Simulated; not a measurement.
**Si3Os: one candidate structure**

Aim: relax Si3Os from this start, A15 type (Pm-3n, No. 223), and see where it ends.

Program: an electronic-structure code. Level of theory: DFT PBE, scalar-relativistic, plane waves, PAW. These are calculated values, not measurements.

1 further run of the same task is left out (it didn't finish).

**1. The structure to begin with**

It takes space group Pm-3n (No. 223, cubic). Conventional cell: a = 4.935 Å, b = 4.935 Å, c = 4.935 Å, α = 90.00°, β = 90.00°, γ = 90.00°. Si (site symmetry -4m2) has 2 Si at 2.47 Å and 4 Os at 2.76 Å as nearest neighbours. Os (site symmetry m-3) has 12 Si at 2.76 Å as nearest neighbours.

As a file:

```cif
data_structure
_symmetry_space_group_name_H-M 'Pm-3n'
_symmetry_Int_Tables_number 223
_cell_length_a 4.9350
_cell_length_b 4.9350
_cell_length_c 4.9350
_cell_angle_alpha 90.000
_cell_angle_beta 90.000
_cell_angle_gamma 90.000
_cell_volume 120.19
loop_
_atom_site_label
_atom_site_type_symbol
_atom_site_symmetry_multiplicity
_atom_site_Wyckoff_symbol
_atom_site_fract_x
_atom_site_fract_y
_atom_site_fract_z
_atom_site_occupancy
Si1 Si 6 c 0.00000 0.50000 0.25000 1
Os1 Os 2 a 0.00000 0.00000 0.00000 1
```

**2. Quick check of gap, pressure and forces**

File input.yaml:

```yaml
crystal:
  lattice:
    - [4.9349649707, 0.0, 0.0]
    - [0.0, 4.9349649707, 0.0]
    - [0.0, 0.0, 4.9349649707]
  atoms:
    - { symbol: Si, position: [0.0, 0.5, 0.25] }
    - { symbol: Si, position: [0.0, 0.5, 0.75] }
    - { symbol: Si, position: [0.25, 0.0, 0.5] }
    - { symbol: Si, position: [0.75, 0.0, 0.5] }
    - { symbol: Si, position: [0.5, 0.75, 0.0] }
    - { symbol: Si, position: [0.5, 0.25, 0.0] }
    - { symbol: Os, position: [0.0, 0.0, 0.0] }
    - { symbol: Os, position: [0.5, 0.5, 0.5] }
basis:
  ecutwfc: 420
kpoints:
  mp_grid: { grid: [4, 4, 4] }
hamiltonian:
  xc: pbe
scf:
  occupations: { method: gaussian, width: 0.1 }
  lower_state_search: "off"
output:
  forces: true
  stress: true
  eigenvalues: true
```

Launch:

```bash
> dft run input.yaml --threads 1 --pin off --max-ram 2560MiB --backend cpu --events-out ev --progress --plain --runs-dir out
```

What it wrote, cut to the lines that bear on the results:

```text
Warning: RAYON_NUM_THREADS=1 ignored (pool sized by the plan → 1); use --threads N
[...]
Pseudopotentials: kind: paw
Pseudopotential: Si, paw, valence charge 4, recommended cutoff 420 eV (normal), Si.paw
Pseudopotential: Os, paw, valence charge 16, recommended cutoff 420 eV (normal), Os.paw
Functional definition: PBE
[...]
Crystal: 8 atoms, lattice volume = 120.186 Å³
Basis set: ecut = 420 eV, 2373 PW (Γ), exchange–correlation on 72×72×72 points (8 copies of the dense FFT grid, shifted against one another)
Bands: 36, of which v1, the nominal top of the filled ones, is band 28 counted from 1 (27 counted from 0)
Symmetry: 48 space group operations
Space group: Pm-3n (ITA 223), of the structure as read, at distance tolerance 4.9e-5 Å
k-points: 10 of 64
[...]
SCF iter   1: F=—  HF=-26581.694651 eV  |F-HF|=—  |Δ(HF+E_count)|=         —  Δρ=8.90e-3  dr2=1.05e-1  ethr=1.77e-3  ⟨swp⟩=6.5  Hψ=1552  notcnv=0
[...]
SCF iter   6: F=-26581.679717 eV  HF=-26581.679717 eV  |F-HF|=2.06e-8  |Δ(HF+E_count)|=   4.38e-8  Δρ=4.17e-6  dr2=3.02e-8  ethr=1.79e-10  ⟨swp⟩=8.3  Hψ=1558  notcnv=0
[...]
SCF converged after 6 iterations
Free energy (F): -26581.679717 eV
[...]
E sigma→0 (E₀):  -26581.664279 eV
Entropy (-TS):   -0.030875 eV (-3.859 meV/atom)
Fermi energy:    13.822161 eV
[...]
--- Forces (eV/Å), atoms counted from 1 ---
  atom   1  Si     0.00000000     0.00000000    -0.00000000
  atom   2  Si     0.00000000    -0.00000000     0.00000000
  atom   3  Si    -0.00000000     0.00000000     0.00000000
  atom   4  Si     0.00000000    -0.00000000     0.00000000
  atom   5  Si    -0.00000000     0.00000000     0.00000000
  atom   6  Si     0.00000000    -0.00000000     0.00000000
  atom   7  Os     0.00000000     0.00000000     0.00000000
  atom   8  Os     0.00000000    -0.00000000     0.00000000
[...]
--- Stress (GPa, compression-positive) ---
      -12.408053       0.000000       0.000000
        0.000000     -12.408053       0.000000
        0.000000       0.000000     -12.408053
  P = ⅓ Tr σ = -12.4081 GPa (-124.081 kbar)
--- Band table (eV; the first three rows and the last of 10) ---
[...]
```

Wall time 3 s (1 thread of AMD EPYC 7B13 (Zen 3), shared host); peak memory 0.43 GiB.

Read-out: pressure -12.4 GPa, largest force 0.00 eV/Å, gap on this mesh none (metal). With stress or forces this large, a rough relaxation on a coarse mesh goes ahead of the careful one.

**3. A loose first relaxation**

Edit input.yaml of step 2 so:

```diff
@@ -27 +27,6 @@
   eigenvalues: true
+relax:
+  adjacent_minimum: "off"
+  f_tol: 0.04
+  max_steps: 70
+  cell: { stress_tol: 0.4 }
```

Launch:

```bash
> dft run input.yaml --threads 1 --pin off --max-ram 2560MiB --backend cpu --events-out ev --progress --plain --runs-dir out
```

What it wrote:

```text
Warning: RAYON_NUM_THREADS=1 ignored (pool sized by the plan → 1); use --threads N
Engine: dft, x86_64-unknown-linux-gnu
[... 4 set-up lines as earlier in the session ...]
  parameter kappa = 0.804
  parameter beta = 0.06672455060314922
  exchange = pbe_x(kappa = kappa, mu = beta*pi^2/3)
  correlation = pbe_c(beta = beta)
Crystal: 8 atoms, lattice volume = 120.186 Å³
Basis set: ecut = 420 eV, 2373 PW (Γ), exchange–correlation on 72×72×72 points (8 copies of the dense FFT grid, shifted against one another)
Bands: 36, of which v1, the nominal top of the filled ones, is band 28 counted from 1 (27 counted from 0)
[... 2 set-up lines as earlier in the session ...]
k-points: 10 of 64
Non-local potential: Si, projectors of the file, l = 0: 2, l = 1: 2, l = 2: 2
Non-local potential: Os, projectors of the file, l = 0: 3, l = 1: 2, l = 2: 2, l = 3: 1
PAW form: soft (Blöchl's): semilocal exchange-correlation on the pseudo side does not see the compensation charge
PAW one-centre angular grid: Si, 110 points (default); XC on 64 Gauss nodes
PAW one-centre angular grid: Os, 590 points (default); XC on 64 Gauss nodes
Initial density: superposition of atomic densities (neutral atoms: chi_scale 0, normalization atom), corrected by the library's trained network
Initial wavefunctions: pseudopotential atomic-orbital guess
Functional: x = pbe(κ = 0.804, μ = 0.2195149727645171), c = pbe(β = 0.06672455060314922)
SCF iter   1: F=—  HF=-26581.694639 eV  |F-HF|=—  |Δ(HF+E_count)|=         —  Δρ=8.90e-3  dr2=1.05e-1  ethr=1.77e-3  ⟨swp⟩=6.5  Hψ=1552  notcnv=0
preconditioner: auto → Kerker (q_TF=auto, 2.402 Å⁻¹)  [metal: Δε(μ)=0.059 eV  Ē_g=6.811 eV  σ=0.100 eV  W_gap=0.32  n_scr=26 (ndim 8)  ℏωp=21.4 eV  f_vac=0.000  D(μ)=5.91/eV (n_scr^D=56)]
SCF iter   2: F=—  HF=-26581.683275 eV  |F-HF|=—  |Δ(HF+E_count)|=   1.14e-2  Δρ=4.59e-3  dr2=2.71e-2  ethr=1.87e-4  ⟨swp⟩=1.1  Hψ=441  notcnv=0
SCF iter   3: F=—  HF=-26581.679695 eV  |F-HF|=—  |Δ(HF+E_count)|=   3.58e-3  Δρ=5.25e-4  dr2=3.07e-4  ethr=4.84e-5  ⟨swp⟩=2.0  Hψ=435  notcnv=0
SCF iter   4: F=—  HF=-26581.679670 eV  |F-HF|=—  |Δ(HF+E_count)|=   2.51e-5  Δρ=1.53e-4  dr2=4.29e-5  ethr=5.49e-7  ⟨swp⟩=2.1  Hψ=557  notcnv=0
SCF iter   5: F=—  HF=-26581.679717 eV  |F-HF|=—  |Δ(HF+E_count)|=   4.74e-5  Δρ=1.67e-5  dr2=2.82e-7  ethr=7.66e-8  ⟨swp⟩=2.0  Hψ=434  notcnv=0
SCF iter   6: F=-26581.679717 eV  HF=-26581.679717 eV  |F-HF|=2.10e-8  |Δ(HF+E_count)|=   4.32e-8  Δρ=4.20e-6  dr2=3.08e-8  ethr=1.79e-10  ⟨swp⟩=8.4  Hψ=1559  notcnv=0
SCF 1 converged in 6 iterations: F = -26581.679717 eV  dr2 = 3.08e-8
relax step   1: F+E_penalty+E_count = -26581.67971690 eV  Δ(F+E_penalty+E_count) = +0.000e0 eV  max|allowed force component| = 7.980e-17 eV/Å  Δτ_max = 0.0000 Å  P = -12.408 GPa  Ω = 120.186 Å³  (6 SCF iters, dr2 threshold 1.00e-7 eV, accepted)
Crystal: 8 atoms, lattice volume = 106.117 Å³
Basis set: ecut = 420 eV, 2103 PW (Γ), exchange–correlation on 72×72×72 points (8 copies of the dense FFT grid, shifted against one another)
Initial density: handed on by an earlier stage of this run
Initial wavefunctions: those handed on with the density
iter 1 solved again at ethr=1.17e-4 eV; its pass at ethr=3.10e-3 eV (dr2=6.56e-2 eV) is discarded
SCF iter   1: F=—  HF=-26582.101859 eV  |F-HF|=—  |Δ(HF+E_count)|=         —  Δρ=7.29e-3  dr2=7.10e-2  ethr=1.17e-4  ⟨swp⟩=1.2  Hψ=1797  notcnv=0
preconditioner: auto → Kerker (q_TF=auto, 2.453 Å⁻¹)  [metal: Δε(μ)=0.149 eV  Ē_g=7.618 eV  σ=0.100 eV  W_gap=0.49  n_scr=26 (ndim 8)  ℏωp=22.8 eV  f_vac=0.000  D(μ)=7.42/eV (n_scr^D=80)]
SCF iter   2: F=—  HF=-26582.087215 eV  |F-HF|=—  |Δ(HF+E_count)|=   1.46e-2  Δρ=4.07e-3  dr2=1.92e-2  ethr=1.17e-4  ⟨swp⟩=1.1  Hψ=362  notcnv=0
preconditioner: auto → Resta (q_TF=auto, 2.453 Å⁻¹)  ε∞=10.0  [insulator: Δε(μ)=0.151 eV  Ē_g=7.617 eV  σ=0.100 eV  W_gap=0.51  n_scr=26 (ndim 8)  ℏωp=22.8 eV  f_vac=0.000  D(μ)=7.38/eV (n_scr^D=80)  ε∞_Penn≈10.0]
SCF iter   3: F=—  HF=-26582.081721 eV  |F-HF|=—  |Δ(HF+E_count)|=   5.49e-3  Δρ=5.61e-4  dr2=3.03e-4  ethr=3.43e-5  ⟨swp⟩=2.2  Hψ=467  notcnv=0
SCF iter   4: F=—  HF=-26582.081738 eV  |F-HF|=—  |Δ(HF+E_count)|=   1.66e-5  Δρ=7.49e-5  dr2=5.07e-6  ethr=5.41e-7  ⟨swp⟩=2.4  Hψ=548  notcnv=0
iter 5 did not close the SCF: its close was put off for the readings that it lacked (scf_convergence_deferred on its scf_iter line)
SCF iter   5: F=-26582.081736 eV  HF=-26582.081737 eV  |F-HF|=3.92e-7  |Δ(HF+E_count)|=   6.51e-7  Δρ=1.93e-5  dr2=4.70e-7  ethr=9.05e-9  ⟨swp⟩=2.0  Hψ=615  notcnv=0
SCF iter   6: F=-26582.081737 eV  HF=-26582.081737 eV  |F-HF|=1.43e-9  |Δ(HF+E_count)|=   9.61e-8  Δρ=2.22e-6  dr2=4.18e-9  ethr=8.39e-10  ⟨swp⟩=3.0  Hψ=1419  notcnv=0
SCF 2 converged in 6 iterations: F = -26582.081737 eV  dr2 = 4.18e-9
relax step   2: F+E_penalty+E_count = -26582.08173679 eV  Δ(F+E_penalty+E_count) = -4.020e-1 eV  max|allowed force component| = 2.741e-16 eV/Å  Δτ_max = 0.0000 Å  P = +5.371 GPa  Ω = 106.117 Å³  energy of the carried Pulay correction = +3.018e-3 eV  (6 SCF iters, dr2 threshold 8.00e-7 eV, accepted)
Crystal: 8 atoms, lattice volume = 110.006 Å³
Basis set: ecut = 420 eV, 2109 PW (Γ), exchange–correlation on 72×72×72 points (8 copies of the dense FFT grid, shifted against one another)
iter 1 solved again at ethr=1.06e-5 eV; its pass at ethr=3.10e-3 eV (dr2=5.94e-3 eV) is discarded
SCF iter   1: F=—  HF=-26582.135410 eV  |F-HF|=—  |Δ(HF+E_count)|=         —  Δρ=2.19e-3  dr2=6.86e-3  ethr=1.06e-5  ⟨swp⟩=1.5  Hψ=1735  notcnv=0
preconditioner: auto → Resta (q_TF=auto, 2.438 Å⁻¹)  ε∞=10.2  [insulator: Δε(μ)=0.139 eV  Ē_g=7.371 eV  σ=0.100 eV  W_gap=0.51  n_scr=26 (ndim 8)  ℏωp=22.4 eV  f_vac=0.000  D(μ)=7.24/eV (n_scr^D=80)  ε∞_Penn≈10.2]
SCF iter   2: F=—  HF=-26582.133925 eV  |F-HF|=—  |Δ(HF+E_count)|=   1.48e-3  Δρ=1.17e-3  dr2=1.61e-3  ethr=1.06e-5  ⟨swp⟩=1.2  Hψ=364  notcnv=0
SCF iter   3: F=—  HF=-26582.133438 eV  |F-HF|=—  |Δ(HF+E_count)|=   4.87e-4  Δρ=1.93e-4  dr2=3.78e-5  ethr=2.87e-6  ⟨swp⟩=2.4  Hψ=512  notcnv=0
SCF iter   4: F=—  HF=-26582.133501 eV  |F-HF|=—  |Δ(HF+E_count)|=   6.27e-5  Δρ=2.19e-5  dr2=4.28e-7  ethr=6.76e-8  ⟨swp⟩=2.1  Hψ=523  notcnv=0
iter 5 did not close the SCF: its close was put off for the readings that it lacked (scf_convergence_deferred on its scf_iter line)
SCF iter   5: F=-26582.133501 eV  HF=-26582.133501 eV  |F-HF|=1.65e-8  |Δ(HF+E_count)|=   4.76e-8  Δρ=4.17e-6  dr2=2.30e-8  ethr=7.64e-10  ⟨swp⟩=2.7  Hψ=605  notcnv=0
SCF iter   6: F=-26582.133501 eV  HF=-26582.133501 eV  |F-HF|=1.93e-10  |Δ(HF+E_count)|=   3.80e-9  Δρ=5.49e-7  dr2=3.66e-10  ethr=4.10e-11  ⟨swp⟩=1.5  Hψ=904  notcnv=0
SCF 3 converged in 6 iterations: F = -26582.133501 eV  dr2 = 3.66e-10
relax step   3: F+E_penalty+E_count = -26582.13350069 eV  Δ(F+E_penalty+E_count) = -5.176e-2 eV  max|allowed force component| = 1.480e-16 eV/Å  Δτ_max = 0.0000 Å  P = -0.833 GPa  Ω = 110.006 Å³  energy of the carried Pulay correction = +2.147e-3 eV  (6 SCF iters, dr2 threshold 8.00e-7 eV, accepted)
Crystal: 8 atoms, lattice volume = 109.448 Å³
iter 1 solved again at ethr=1.83e-7 eV; its pass at ethr=3.10e-3 eV (dr2=1.02e-4 eV) is discarded
SCF iter   1: F=—  HF=-26582.135058 eV  |F-HF|=—  |Δ(HF+E_count)|=         —  Δρ=3.04e-4  dr2=1.31e-4  ethr=1.83e-7  ⟨swp⟩=2.4  Hψ=1684  notcnv=0
preconditioner: auto → Resta (q_TF=auto, 2.440 Å⁻¹)  ε∞=10.2  [insulator: Δε(μ)=0.140 eV  Ē_g=7.406 eV  σ=0.100 eV  W_gap=0.51  n_scr=26 (ndim 8)  ℏωp=22.4 eV  f_vac=0.000  D(μ)=7.27/eV (n_scr^D=80)  ε∞_Penn≈10.2]
SCF iter   2: F=—  HF=-26582.135118 eV  |F-HF|=—  |Δ(HF+E_count)|=   5.99e-5  Δρ=1.59e-4  dr2=2.83e-5  ethr=1.83e-7  ⟨swp⟩=1.6  Hψ=388  notcnv=0
SCF iter   3: F=—  HF=-26582.135109 eV  |F-HF|=—  |Δ(HF+E_count)|=   9.26e-6  Δρ=3.04e-5  dr2=9.84e-7  ethr=5.05e-8  ⟨swp⟩=2.4  Hψ=547  notcnv=0
iter 4 did not close the SCF: its close was put off for the readings that it lacked (scf_convergence_deferred on its scf_iter line)
SCF iter   4: F=-26582.135108 eV  HF=-26582.135108 eV  |F-HF|=3.48e-9  |Δ(HF+E_count)|=   3.32e-7  Δρ=2.86e-6  dr2=7.32e-9  ethr=1.76e-9  ⟨swp⟩=2.2  Hψ=547  notcnv=0
iter 5 did not close the SCF: its close was put off for the readings that it lacked (scf_convergence_deferred on its scf_iter line)
SCF iter   5: F=-26582.135108 eV  HF=-26582.135108 eV  |F-HF|=2.18e-11  |Δ(HF+E_count)|=   1.88e-9  Δρ=4.54e-7  dr2=1.65e-10  ethr=1.31e-11  ⟨swp⟩=2.5  Hψ=554  notcnv=0
SCF iter   6: F=-26582.135108 eV  HF=-26582.135108 eV  |F-HF|=3.64e-12  |Δ(HF+E_count)|=  3.64e-12  Δρ=3.94e-8  dr2=1.31e-12  ethr=1.00e-12  ⟨swp⟩=1.0  Hψ=760  notcnv=0
SCF 4 converged in 6 iterations: F = -26582.135108 eV  dr2 = 1.31e-12
relax step   4: F+E_penalty+E_count = -26582.13510842 eV  Δ(F+E_penalty+E_count) = -1.608e-3 eV  max|allowed force component| = 1.862e-16 eV/Å  Δτ_max = 0.0000 Å  P = -0.015 GPa  Ω = 109.448 Å³  energy of the carried Pulay correction = +2.270e-3 eV  (6 SCF iters, dr2 threshold 8.00e-7 eV, accepted)
Basis set: ecut = 420 eV, 2103 PW (Γ), exchange–correlation on 64×64×64 points (8 copies of the dense FFT grid, shifted against one another)
Initial wavefunctions: pseudopotential atomic-orbital guess (no wavefunctions were taken with the density)
iter 1 solved again at ethr=7.10e-7 eV; its pass at ethr=3.10e-3 eV (dr2=3.97e-4 eV) is discarded
SCF iter   1: F=—  HF=-26582.132798 eV  |F-HF|=—  |Δ(HF+E_count)|=         —  Δρ=1.51e-4  dr2=3.81e-6  ethr=7.10e-7  ⟨swp⟩=2.8  Hψ=2389  notcnv=0
SCF iter   2: F=—  HF=-26582.132941 eV  |F-HF|=—  |Δ(HF+E_count)|=   1.43e-4  Δρ=7.89e-5  dr2=9.42e-7  ethr=6.80e-9  ⟨swp⟩=2.3  Hψ=658  notcnv=0
SCF iter   3: F=—  HF=-26582.132941 eV  |F-HF|=—  |Δ(HF+E_count)|=   4.69e-7  Δρ=6.38e-6  dr2=3.59e-8  ethr=1.68e-9  ⟨swp⟩=2.5  Hψ=598  notcnv=0
iter 4 did not close the SCF: its close was put off for the readings that it lacked (scf_convergence_deferred on its scf_iter line)
SCF iter   4: F=-26582.132941 eV  HF=-26582.132941 eV  |F-HF|=3.19e-9  |Δ(HF+E_count)|=   1.69e-9  Δρ=1.91e-6  dr2=4.67e-9  ethr=6.42e-11  ⟨swp⟩=2.1  Hψ=558  notcnv=0
iter 5 did not close the SCF: its close was put off for the readings that it lacked (scf_convergence_deferred on its scf_iter line)
SCF iter   5: F=-26582.132941 eV  HF=-26582.132941 eV  |F-HF|=9.46e-11  |Δ(HF+E_count)|=  2.40e-10  Δρ=2.32e-7  dr2=8.39e-11  ethr=8.34e-12  ⟨swp⟩=2.0  Hψ=466  notcnv=0
SCF iter   6: F=-26582.132941 eV  HF=-26582.132941 eV  |F-HF|=2.91e-11  |Δ(HF+E_count)|=  3.27e-11  Δρ=3.88e-8  dr2=1.72e-12  ethr=1.00e-12  ⟨swp⟩=2.7  Hψ=922  notcnv=0
SCF 5 converged in 6 iterations: F = -26582.132941 eV  dr2 = 1.72e-12
relax step   5: F+E_penalty+E_count = -26582.13294125 eV  Δ(F+E_penalty+E_count) = +2.167e-3 eV  max|allowed force component| = 1.376e-16 eV/Å  Δτ_max = 0.0000 Å  P = -0.013 GPa  Ω = 109.448 Å³  stress off target by 1.29e-2 GPa  SCF on the basis re-selected at this cell (its energy is not comparable with the rows above)  (6 SCF iters)
basis re-selected at this cell: Δ(F+E_penalty+E_count) = +2.167e-3 eV, ΔP = +0.002 GPa vs the last step (what re-selecting the basis moved, of the pressure what is left beyond the Pulay correction that the steps carried, after the strain that the cell walked since its last selection, with what the two solves' SCF thresholds leave and, on support functions, any second-order correction that the steps lacked; it is no measure of the basis error at this ecutwfc). The dense FFT grid was sized anew with the basis: this SCF ran on 32×32×32 points, the steps before it on 36×36×36, so part of this shift can come from that change (see relax.cell in the input reference). This SCF's stress stands 1.29e-2 GPa from its target on what of the cell is left free (relax.cell.stress_tol is 4.00e-1 GPa) and its largest allowed force component is 1.38e-16 eV/Å (relax.f_tol is 4.00e-2 eV/Å): within both
SCF converged after 6 iterations
Free energy (F): -26582.132941 eV
Harris-Foulkes:  -26582.132941 eV  (|F-HF|=2.91e-11)
Internal energy: -26582.096582 eV  (E = F + TS)
E sigma→0 (E₀):  -26582.114761 eV
Entropy (-TS):   -0.036360 eV (-4.545 meV/atom)
Fermi energy:    15.588211 eV
--- Per-component energies (eV) ---
  E_band       = -243.162456
  E_kinetic    = 1385.323345
  E_local      = -3094.983415  (includes V_loc(G=0)·N_el)
  E_nonlocal   = 145.741348
  E_hartree    = 1307.009048
  E_xc         = -873.424459
  E_vxc        = -860.495124  (∫ρ·V_xc dr)
  E_paw        = -21098.431176  (= ΣΔE_a)
  E_vpaw       = -432.766718  (= ΣTr[D̂ρ^β])
  E_aug_tail   = -0.000062  (compensation charges beyond the density's cutoff)
  E_ewald      = -4353.331211
  E_smearing   = -0.036360  (= −TS)
  E_closure    = 0.000000  (closes the sum)
  Σ components = -26582.132941   (vs F -26582.132941, Δ=0.00e0)
--- Forces (eV/Å), atoms counted from 1 ---
  atom   1  Si    -0.00000000     0.00000000    -0.00000000
  atom   2  Si     0.00000000    -0.00000000     0.00000000
  atom   3  Si    -0.00000000     0.00000000    -0.00000000
  atom   4  Si     0.00000000    -0.00000000    -0.00000000
  atom   5  Si     0.00000000    -0.00000000     0.00000000
  atom   6  Si    -0.00000000    -0.00000000    -0.00000000
  atom   7  Os    -0.00000000     0.00000000    -0.00000000
  atom   8  Os     0.00000000     0.00000000     0.00000000
  max |Σ_I F_I| component: 1.76e-16 eV/Å
--- Stress (GPa, compression-positive) ---
       -0.012890       0.000000      -0.000000
        0.000000      -0.012890      -0.000000
       -0.000000      -0.000000      -0.012890
  P = ⅓ Tr σ = -0.0129 GPa (-0.129 kbar)
--- Band table (eV; the first three rows and the last of 10) ---
  k-point 0: bands = ["-70.8634", "-70.8633", "-30.3481", "-30.3481", "-30.3481", "-30.3426", "-30.3426", "-30.3426", "0.9278", "5.2533", "5.2533", "8.1721", "8.1721", "8.1721", "9.2836", "9.5870", "9.5870", "10.3596", "10.3596", "10.3596", "12.6596", "12.6596", "12.6596", "13.0400", "13.0400", "13.0400", "15.3983", "15.3983", "15.3983", "15.8588", "15.8588", "16.2119", "16.2119", "19.0231", "19.9133", "20.1692"]
  k-point 1: bands = ["-70.8634", "-70.8633", "-30.3478", "-30.3473", "-30.3473", "-30.3438", "-30.3433", "-30.3433", "1.3546", "4.2769", "5.6182", "8.0114", "8.2958", "8.2958", "8.3375", "9.6241", "9.6241", "9.9539", "10.6218", "10.9728", "12.2182", "12.4796", "13.0134", "13.0134", "14.3068", "14.3068", "14.4413", "14.9263", "14.9263", "15.5816", "15.8331", "16.7638", "17.3332", "18.3307", "18.9961", "18.9961"]
  k-point 2: bands = ["-70.8633", "-70.8633", "-30.3462", "-30.3462", "-30.3453", "-30.3453", "-30.3452", "-30.3452", "2.5704", "2.5704", "6.6858", "6.6858", "8.7010", "8.7010", "8.8086", "8.8086", "9.4845", "9.4845", "11.2110", "11.2110", "11.3362", "11.3362", "13.8866", "13.8866", "13.9407", "13.9407", "15.4782", "15.4782", "16.5619", "16.5619", "16.6308", "16.6308", "17.2751", "17.2751", "17.8327", "17.8327"]
  k-point 9: bands = ["-70.8633", "-70.8633", "-30.3461", "-30.3461", "-30.3461", "-30.3461", "-30.3461", "-30.3461", "5.2627", "5.2627", "5.2627", "5.2627", "5.2627", "5.2627", "7.6192", "7.6192", "11.5963", "11.5963", "11.5963", "11.5963", "12.8209", "12.8209", "12.8209", "12.8209", "12.8209", "12.8209", "17.3358", "17.3358", "17.3358", "17.3358", "17.3358", "17.3358", "18.3401", "18.3401", "18.3401", "18.3401"]
--- Relaxed structure (4 steps of the walk, 4 accepted, 1 SCFs on fresh bases) ---
  F+E_penalty+E_count = -26582.13294125 eV   max|allowed force component| = 1.376e-16 eV/Å   (the final SCF, on the basis selected at the relaxed cell)
  cell:  # Å, volume = 109.4477 Å³
    - [4.783387436313234, 2.8728455003776267e-33, -3.6913657267422016e-33]
    - [3.3864268188808895e-33, 4.783387436313234, -2.5679065925163143e-34]
    - [-3.177784408238939e-33, -2.5679065925163143e-34, 4.783387436313234]
  atoms:
    - { symbol: Si, position: [4.9677117053480905e-34, 0.5, 0.25] }
    - { symbol: Si, position: [4.902668016898361e-34, 0.5, 0.75] }
    - { symbol: Si, position: [0.25, -2.036680494582155e-34, 0.5] }
    - { symbol: Si, position: [0.75, -4.768515409470794e-34, 0.5] }
    - { symbol: Si, position: [0.5, 0.75, 2.6220736906297325e-35] }
    - { symbol: Si, position: [0.5, 0.25, 2.622073690629724e-35] }
    - { symbol: Os, position: [-2.5936170769329646e-34, -6.707630371378354e-35, -1.4431568374783723e-35] }
    - { symbol: Os, position: [0.5, 0.5, 0.5] }
```

Run time: 9.9 s. Hardware: 1 thread of AMD EPYC 7B13 (Zen 3), shared host; peak memory 0.44 GiB.

Relaxation path:

| step | E - E(step 1) (eV/cell) | largest force component (eV/Å) | pressure (GPa) | volume (Å³) |
| --- | --- | --- | --- | --- |
| 1 | 0.0000 | 0.0000 | -12.41 | 120.19 |
| 2 | -0.4020 | 0.0000 | 5.37 | 106.12 |
| 3 | -0.4538 | 0.0000 | -0.83 | 110.01 |
| 4 | -0.4554 | 0.0000 | -0.01 | 109.45 |
| 5 | -0.4532 | 0.0000 | -0.01 | 109.45 |

Step 1 is the start. Step 5 repeats the geometry before it on a plane-wave basis chosen anew for that cell, so its energy need not be comparable with the rows above.

|  | before | after | change |
| --- | --- | --- | --- |
| a (Å) | 4.935 | 4.783 | -3.1 % |
| b (Å) | 4.935 | 4.783 | -3.1 % |
| c (Å) | 4.935 | 4.783 | -3.1 % |
| volume (Å³/atom) | 15.02 | 13.68 | -8.9 % |
| shortest distance (Å) | 2.467 | 2.392 | -3.1 % |
| space group (0.01 Å) | Pm-3n | Pm-3n | same |

Forces and stress were held to the start's 48 operations: a distortion of lower symmetry was not tested.

(Part 1 of 2 ends here.)
